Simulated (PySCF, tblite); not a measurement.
**C₅H₈BNS: geometry, infrared bands and NMR shifts**

Wanted: the infrared bands and NMR shifts of C₅H₈BNS (`CB(C)S/C=C/C#N`), by calculation.

Programs: tblite 0.8.0 and PySCF 2.14.0, with density-fitted response routines of our own. Each step states its level of theory. These are calculated values for one molecule in the gas phase, unless marked as measured. Atoms count from 0, in the outputs and in this text.

## (1) Starting geometry

16 atoms, charge 0, multiplicity 1; geometry from: force field or distance geometry start.

Bonds of the start (Å): C0–B1 1.59, B1–C2 1.57, B1–S3 1.89, S3–C4 1.78, C4–C5 1.32, C5–C6 1.44, C6–N7 1.16, C0–H8 1.11, C0–H9 1.10, C0–H10 1.12, C2–H11 1.11, C2–H12 1.10, C2–H13 1.11, C4–H14 1.09, C5–H15 1.10.

## (2) Optimising the geometry with GFN2-xTB

The job: settings as JSON, then the geometry in Å.

```
{"job": {"kind": "relax", "xc": "GFN2-xTB", "basis": "xTB"}, "charge": 0, "multiplicity": 1}
C     -0.973200     1.169100     1.282600
B     -1.145200    -0.151900     0.416600
C     -2.155100    -0.203500    -0.784100
S     -0.097300    -1.666400     0.827700
C      1.227000    -1.168200    -0.249700
C      2.241100    -0.445400     0.201800
C      3.312700    -0.033500    -0.673600
N      4.176300     0.296800    -1.369000
H     -0.220000     1.018400     2.082000
H     -0.659000     1.999900     0.627100
H     -1.958300     1.430200     1.746000
H     -1.891600     0.571700    -1.530300
H     -2.142100    -1.196200    -1.262100
H     -3.186100    -0.003600    -0.416500
H      1.185600    -1.458400    -1.295600
H      2.277500    -0.150000     1.258000
```

Command:

```sh
$ OMP_NUM_THREADS=1 python probes_run.py task.json out
```

One launch serves the whole session: the jobs run in the order shown.

The log of the run:

```text
step      E/eV     max force
  0    -601.34185    1.427
  1    -601.40187    2.267
  2    -601.41979    2.569
  3    -601.46514    0.574
  4    -601.47229    0.214
  5    -601.47753    0.162
  6    -601.48164    0.153
  7    -601.48332    0.145
  8    -601.48494    0.079
  9    -601.48562    0.092
 10    -601.48627    0.089
 11    -601.48694    0.076
 12    -601.48764    0.079
 13    -601.48814    0.064
 14    -601.48849    0.053
 15    -601.48883    0.062
 16    -601.48930    0.082
 17    -601.48996    0.104
 18    -601.49066    0.095
 19    -601.49118    0.072
 20    -601.49156    0.050
 21    -601.49192    0.059
 22    -601.49239    0.078
 23    -601.49313    0.109
 24    -601.49417    0.120
 25    -601.49534    0.103
 26    -601.49650    0.092
 27    -601.49776    0.099
 28    -601.49901    0.113
 29    -601.50055    0.122
 30    -601.50300    0.161
 31    -601.50699    0.234
 32    -601.51298    0.252
 33    -601.52031    0.269
 34    -601.52737    0.219
 35    -601.52822    0.388
 36    -601.52845    0.526
 37    -601.53768    0.199
 38    -601.54028    0.143
 39    -601.54565    0.155
 40    -601.54739    0.135
 41    -601.55056    0.159
 42    -601.55427    0.178
 43    -601.55966    0.218
 44    -601.56603    0.296
 45    -601.57086    0.267
 46    -601.58093    0.213
 47    -601.58954    0.208
 48    -601.59562    0.447
 49    -601.60029    0.334
 50    -601.60660    0.303
 51    -601.61252    0.191
 52    -601.61620    0.152
 53    -601.62215    0.219
 54    -601.62800    0.383
 55    -601.63007    0.345
 56    -601.63382    0.261
 57    -601.63593    0.359
 58    -601.63812    0.148
 59    -601.64099    0.210
 60    -601.64423    0.277
 61    -601.64829    0.265
 62    -601.65360    0.175
 63    -601.66068    0.196
 64    -601.66949    0.334
 65    -601.67991    0.394
 66    -601.69164    0.279
 67    -601.70155    0.325
 68    -601.69785    1.134
 69    -601.71778    0.221
 70    -601.72530    0.256
 71    -601.73722    0.222
 72    -601.74523    0.268
 73    -601.75713    0.400
 74    -601.76998    0.374
 75    -601.78399    0.192
 76    -601.78626    0.682
 77    -601.79641    0.503
 78    -601.80391    0.223
 79    -601.81255    0.323
 80    -601.82091    0.813
 81    -601.83090    0.386
 82    -601.84123    0.310
 83    -601.85346    0.236
 84    -601.86030    0.239
 85    -601.86652    0.206
 86    -601.87203    0.192
 87    -601.87798    0.240
 88    -601.88464    0.232
 89    -601.89034    0.189
 90    -601.89693    0.210
 91    -601.90874    0.366
 92    -601.92426    0.438
 93    -601.94357    0.437
 94    -601.96325    0.349
 95    -601.97584    0.543
 96    -601.98459    0.305
 97    -601.99060    0.220
 98    -601.99832    0.289
 99    -602.00602    0.205
100    -602.01102    0.161
101    -602.01453    0.227
102    -602.01801    0.184
103    -602.02114    0.229
104    -602.02556    0.300
105    -602.02992    0.235
106    -602.03384    0.233
107    -602.03883    0.229
108    -602.04844    0.234
109    -602.05707    0.264
110    -602.06416    0.151
111    -602.06711    0.670
112    -602.07028    0.283
113    -602.07266    0.123
114    -602.07382    0.104
115    -602.07497    0.181
116    -602.07632    0.126
117    -602.07804    0.115
118    -602.07998    0.097
119    -602.08176    0.095
120    -602.08331    0.135
121    -602.08464    0.118
122    -602.08568    0.112
123    -602.08640    0.053
124    -602.08684    0.085
125    -602.08727    0.050
126    -602.08768    0.050
127    -602.08806    0.045
128    -602.08840    0.041
129    -602.08869    0.039
130    -602.08897    0.045
131    -602.08926    0.036
132    -602.08958    0.047
133    -602.08997    0.050
134    -602.09054    0.059
135    -602.09137    0.067
136    -602.09246    0.070
137    -602.09364    0.081
138    -602.09457    0.084
139    -602.09283    0.312
140    -602.09605    0.093
141    -602.09646    0.055
142    -602.09692    0.062
143    -602.09737    0.114
144    -602.09758    0.117
145    -602.09787    0.123
146    -602.09833    0.118
147    -602.09870    0.108
148    -602.09922    0.099
149    -602.09979    0.049
150    -602.10004    0.046
151    -602.10019    0.028
152    -602.10032    0.021
153    -602.10039    0.019
154    -602.10044    0.017
155    -602.10048    0.014
156    -602.10051    0.015
157    -602.10058    0.023
158    -602.10070    0.033
159    -602.10096    0.044
160    -602.10142    0.056
161    -602.10214    0.081
162    -602.10320    0.096
163    -602.10474    0.101
164    -602.10630    0.120
165    -602.10735    0.127
166    -602.10372    0.280
167    -602.10849    0.071
168    -602.10849    0.073
169    -602.10893    0.087
170    -602.10912    0.061
171    -602.10936    0.068
172    -602.11038    0.064
173    -602.11086    0.083
174    -602.11129    0.204
175    -602.11249    0.060
176    -602.11369    0.069
177    -602.11264    0.264
178    -602.11451    0.215
179    -602.11607    0.155
180    -602.11783    0.055
181    -602.11837    0.191
182    -602.12049    0.161
183    -602.12244    0.186
184    -602.12536    0.446
185    -602.12768    0.146
186    -602.12921    0.153
187    -602.12815    0.331
188    -602.13113    0.103
189    -602.13169    0.098
190    -602.13212    0.090
191    -602.13245    0.039
192    -602.13250    0.032
193    -602.13255    0.015
194    -602.13257    0.012
195    -602.13258    0.011
196    -602.13261    0.016
197    -602.13263    0.016
198    -602.13266    0.021
199    -602.13269    0.024
200    -602.13276    0.025
201    -602.13287    0.027
202    -602.13302    0.036
203    -602.13315    0.044
204    -602.13331    0.036
205    -602.13341    0.022
206    -602.13349    0.017
207    -602.13354    0.018
208    -602.13358    0.016
209    -602.13363    0.020
210    -602.13369    0.024
211    -602.13377    0.026
212    -602.13389    0.031
213    -602.13407    0.043
214    -602.13436    0.058
215    -602.13475    0.068
216    -602.13523    0.056
217    -602.13558    0.083
218    -602.13578    0.049
219    -602.13611    0.044
220    -602.13630    0.043
221    -602.13647    0.041
222    -602.13659    0.031
223    -602.13671    0.028
224    -602.13681    0.027
225    -602.13685    0.042
226    -602.13696    0.016
227    -602.13700    0.009
```

Along the way: (not every step is listed)

```
step  energy from step 0 (eV)  largest force (eV/Å)
   0                   0.0000                1.4268
   1                  -0.0600                2.2670
   2                  -0.0779                2.5694
   3                  -0.1233                0.5745
   4                  -0.1304                0.2142
   5                  -0.1357                0.1623
   6                  -0.1398                0.1529
   7                  -0.1415                0.1451
   8                  -0.1431                0.0792
  29                  -0.1587                0.1217
  50                  -0.2647                0.3027
  71                  -0.3954                0.2216
  92                  -0.5824                0.4378
 113                  -0.7308                0.1231
 134                  -0.7487                0.0592
 155                  -0.7586                0.0136
 176                  -0.7718                0.0695
 197                  -0.7908                0.0156
 218                  -0.7939                0.0487
 222                  -0.7947                0.0311
 223                  -0.7949                0.0282
 224                  -0.7950                0.0266
 225                  -0.7950                0.0422
 226                  -0.7951                0.0165
 227                  -0.7951                0.0085
```

Distances of close pairs at the start and the end, largest changes first:

| bond | before (Å) | after (Å) | change (Å) |
| --- | --- | --- | --- |
| B1–S3 | 1.887 | 1.799 | -0.088 |
| C5–C6 | 1.444 | 1.403 | -0.041 |
| C0–H10 | 1.120 | 1.089 | -0.030 |
| S3–C4 | 1.778 | 1.749 | -0.029 |
| C2–H13 | 1.113 | 1.087 | -0.025 |
| C0–H8 | 1.109 | 1.088 | -0.021 |
| C2–H11 | 1.108 | 1.091 | -0.017 |
| C5–H15 | 1.097 | 1.081 | -0.016 |

The next job starts from the end point, and lists it.

## (3) Vibrational analysis with GFN2-xTB

The job: settings as JSON, then the geometry in Å.

```
{"job": {"kind": "ir", "xc": "GFN2-xTB", "basis": "xTB"}, "charge": 0, "multiplicity": 1}
C     -2.067307     1.076754     1.666798
B     -1.075151     0.448922     0.615387
C     -1.564797     0.029569    -0.825073
S      0.625866     0.253717     1.166327
C      1.499247    -0.418996    -0.191499
C      2.796868    -0.736947    -0.113629
C      3.490866    -1.270202    -1.210367
N      4.062313    -1.707310    -2.105025
H     -1.625003     1.234126     2.648054
H     -2.430218     2.043047     1.315704
H     -2.954107     0.457028     1.795084
H     -1.036537     0.566939    -1.613590
H     -1.409791    -1.032952    -1.016047
H     -2.625270     0.225457    -0.964148
H      0.943254    -0.562412    -1.104254
H      3.362169    -0.597797     0.797252
```

The log of the run:

```text
mode    cm-1     km/mol
  1      52.1      0.01
  2      65.7      1.80
  3      74.6      0.65
  4      79.0      2.95
  5     136.7      7.71
  6     175.2      3.56
  7     192.0      4.28
  8     258.4      0.18
  9     305.0      1.10
 10     321.3      3.40
 11     330.8      0.39
 12     471.2      5.06
 13     516.1      6.43
 14     581.0     17.77
 15     719.5      3.15
 16     750.3      0.46
 17     818.7     70.82
 18     839.0     11.42
 19     865.5      0.47
 20     879.5    120.64
 21     949.1     26.43
 22    1033.5      2.70
 23    1065.9    329.91
 24    1143.1    103.51
 25    1167.9      3.37
 26    1247.9     18.95
 27    1388.5     48.26
 28    1394.4     20.96
 29    1479.8      2.00
 30    1484.2      2.20
 31    1495.2      2.14
 32    1496.7      1.51
 33    1594.5    186.75
 34    2360.2    337.99
 35    2991.4     14.25
 36    2998.2     22.85
 37    3003.3     13.65
 38    3017.7     16.15
 39    3038.0     14.96
 40    3042.9     30.40
 41    3072.0      3.83
 42    3094.0      8.24
```

Which atoms move in the most intense modes:

```csv
cm⁻¹,km/mol,atoms
819,70.8,"C4 17 %, C2 13 %, B1 13 %, C0 11 %"
880,120.6,"B1 23 %, H12 15 %, H9 14 %, H11 12 %"
1066,329.9,"B1 50 %, H13 12 %"
1143,103.5,"B1 68 %, C0 10 %"
1388,48.3,"H12 19 %, H11 18 %, H9 13 %, H10 13 %"
1594,186.8,"C5 54 %, C4 42 %"
2360,338.0,"C6 60 %, N7 39 %"
3043,30.4,H13 87 %
```

## (4) NMR shieldings: PBE0/pcSseg-1

The job, as its differences from that of step 3:

```diff
@@ -1,2 +1,2 @@
-{"job": {"kind": "ir", "xc": "GFN2-xTB", "basis": "xTB"}, "charge": 0, "multiplicity": 1}
+{"job": {"kind": "nmr", "xc": "PBE0", "basis": "pcSseg-1"}, "charge": 0, "multiplicity": 1}
 C     -2.067307     1.076754     1.666798
```

With the program's defaults for keys left out, this is: GIAO PBE0/pcSseg-1 NMR shielding, non-relativistic, gas phase.

The log of the run:

```text
coarse grid: 14168 points
cycle   1  E = -672.4928715916  dE =  9.645e-01  |g| = 5.507e-01  |ddm| = 3.715e+00
cycle   2  E = -672.3429457571  dE =  1.499e-01  |g| = 9.772e-01  |ddm| = 1.341e+00
cycle   3  E = -672.5615125469  dE = -2.186e-01  |g| = 2.186e-01  |ddm| = 9.392e-01
cycle   4  E = -672.5721788698  dE = -1.067e-02  |g| = 3.995e-02  |ddm| = 1.665e-01
cycle   5  E = -672.5724568526  dE = -2.780e-04  |g| = 1.989e-02  |ddm| = 5.202e-02
cycle   6  E = -672.5725596785  dE = -1.028e-04  |g| = 4.526e-03  |ddm| = 2.098e-02
cycle   7  E = -672.5725647671  dE = -5.089e-06  |g| = 1.386e-03  |ddm| = 5.269e-03
final grid: 132968 points
cycle   8  E = -672.6192197016  dE = -3.881e-05  |g| = 1.045e-02  |ddm| = 4.026e-02
cycle   9  E = -672.6192044627  dE =  1.524e-05  |g| = 1.292e-02  |ddm| = 2.116e-02
cycle  10  E = -672.6192471789  dE = -4.272e-05  |g| = 1.160e-03  |ddm| = 1.275e-02
cycle  11  E = -672.6192474779  dE = -2.990e-07  |g| = 4.608e-04  |ddm| = 1.229e-03
cycle  12  E = -672.6192475206  dE = -4.269e-08  |g| = 1.736e-04  |ddm| = 4.678e-04
cycle  13  E = -672.6192475261  dE = -5.449e-09  |g| = 7.027e-05  |ddm| = 1.726e-04
cycle  14  E = -672.6192475273  dE = -1.232e-09  |g| = 1.594e-05  |ddm| = 7.081e-05
cycle  15  E = -672.6192475274  dE = -5.934e-11  |g| = 3.400e-06  |ddm| = 1.688e-05
converged SCF energy = -672.6192475274

GIAO shielding tensors (ppm)
atom      isotropic    diamagn.    paramagn.     s11        s22        s33       span
  0 C      173.238     252.303     -79.066    153.404    178.405    187.905     34.501
  1 B       25.501     189.944    -164.443    -27.470     -9.609    113.581    141.051
  2 C      177.548     255.183     -77.635    160.186    185.278    187.179     26.993
  3 S      347.765    1059.914    -712.149    164.615    379.680    499.000    334.385
  4 C       27.049     262.116    -235.066    -88.674     21.325    148.497    237.171
  5 C       80.736     252.662    -171.926    -21.737    105.561    158.385    180.123
  6 C       65.359     258.320    -192.962    -50.162    -46.868    293.106    343.269
  7 N      -53.731     339.458    -393.188   -207.752   -180.545    227.106    434.858
  8 H       30.668      30.292       0.376     26.027     30.314     35.662      9.635
  9 H       30.667      29.072       1.595     27.176     28.214     36.610      9.434
 10 H       30.586      29.136       1.450     26.783     28.620     36.355      9.571
 11 H       30.701      32.745      -2.044     26.024     29.975     36.105     10.081
 12 H       30.725      32.652      -1.927     26.066     29.961     36.148     10.082
 13 H       30.395      30.853      -0.459     26.026     29.296     35.861      9.835
 14 H       24.065      35.822     -11.757     20.987     21.200     30.009      9.022
 15 H       26.067      28.341      -2.274     22.472     25.663     30.065      7.593
```

It took 2.1 min on 1 thread of Intel Xeon at 2.50GHz, shared host; peak memory 0.82 GiB.

Shifts follow as δ = σ(reference) − σ, with reference shieldings (ppm) from runs at the same level and on the same kind of geometry: 1H TMS 31.72, 13C TMS 186.9, 15N NH3 267.7, 11B BF3·OEt2 100.1, 33S CS2 504. The references are single molecules in the gas phase, so shifts against H2O, NH3 or PH3 are not on the usual liquid scales. Atoms listed in one row are averaged.

| atoms | environment | σ (ppm) | δ (ppm) | δ scaled to CDCl3 |
| --- | --- | --- | --- | --- |
| C4 | alkene CH | 27.0 | 159.9 | 149.7 |
| C6 | nitrile carbon | 65.4 | 121.6 | 116.7 |
| C5 | alkene CH | 80.7 | 106.2 | 101.7 |
| C0, C2 | methyl carbon bonded to B | 175.4 | 11.5 | 9.3 |
| H14 | hydrogen on an alkene CH | 24.07 | 7.65 | 7.32 |
| H15 | hydrogen on an alkene CH | 26.07 | 5.65 | 5.43 |
| H8, H9, H10, H11, H12, H13 | hydrogen on a methyl carbon bonded to B | 30.62 | 1.09 | 1.14 |
| B1 | boron bonded to 2 C, S | 25.5 | 74.6 | – |
| S3 | sulfur bonded to C, B | 348 | 156 | – |
| N7 | nitrile nitrogen | -53.7 | 321.5 | – |

The scaled column applies a straight-line fit of computed shieldings to shifts measured in CDCl3, with any fitted terms for Cl, Br or S neighbours (root-mean-square error 0.16 ppm for H, 1.9 ppm for C).

Charges from the same density, by scheme (e):

| atoms | Mulliken | IAO | Hirshfeld | ESP fit |
| --- | --- | --- | --- | --- |
| C0, C2 | -0.52 | -0.57 | -0.19 | -0.72 |
| B1 | 0.39 | 0.15 | 0.16 | 0.63 |
| S3 | -0.04 | 0.19 | 0.03 | -0.24 |
| C4 | -0.24 | -0.21 | -0.03 | -0.06 |
| C5 | -0.09 | -0.21 | -0.04 | -0.31 |
| C6 | 0.10 | 0.14 | 0.07 | 0.40 |
| N7 | -0.25 | -0.24 | -0.22 | -0.46 |

Mayer bond orders: C0–B1 1.06, B1–C2 1.05, B1–S3 1.14, S3–C4 1.09, C4–C5 1.75, C5–C6 1.09, C6–N7 3.00.

## (5) Summary of results

| quantity | value |
| --- | --- |
| strongest single infrared mode (GFN2-xTB) | 2360 cm⁻¹, 338 km/mol |
| zero-point energy (GFN2-xTB) | 74.3 kcal/mol |
| 13C shifts against TMS (PBE0/pcSseg-1) | 159.9, 121.6, 106.2, 11.5 ppm |
| 1H shifts against TMS (PBE0/pcSseg-1) | 7.65, 5.65, 1.09 ppm |
| 11B shifts against BF3·OEt2 (PBE0/pcSseg-1) | 74.6 ppm |
| 33S shifts against CS2 (PBE0/pcSseg-1) | 156 ppm |
| 15N shifts against NH3 (PBE0/pcSseg-1) | 321.5 ppm |

Over 227 steps the energy fell by 0.795 eV; of the bonded pairs, B1–S3 changed most, 1.887 to 1.799 Å. No mode is imaginary among the 42: a minimum at this level. The strongest single mode, at 2360 cm⁻¹, moves mainly C6 and N7. Unscaled tight-binding wavenumbers are off by several per cent, some by more. Its intensities can rank the bands wrongly. At PBE0/pcSseg-1: Shielding is most anisotropic at N7 (span 435 ppm, paramagnetic term -393 ppm).
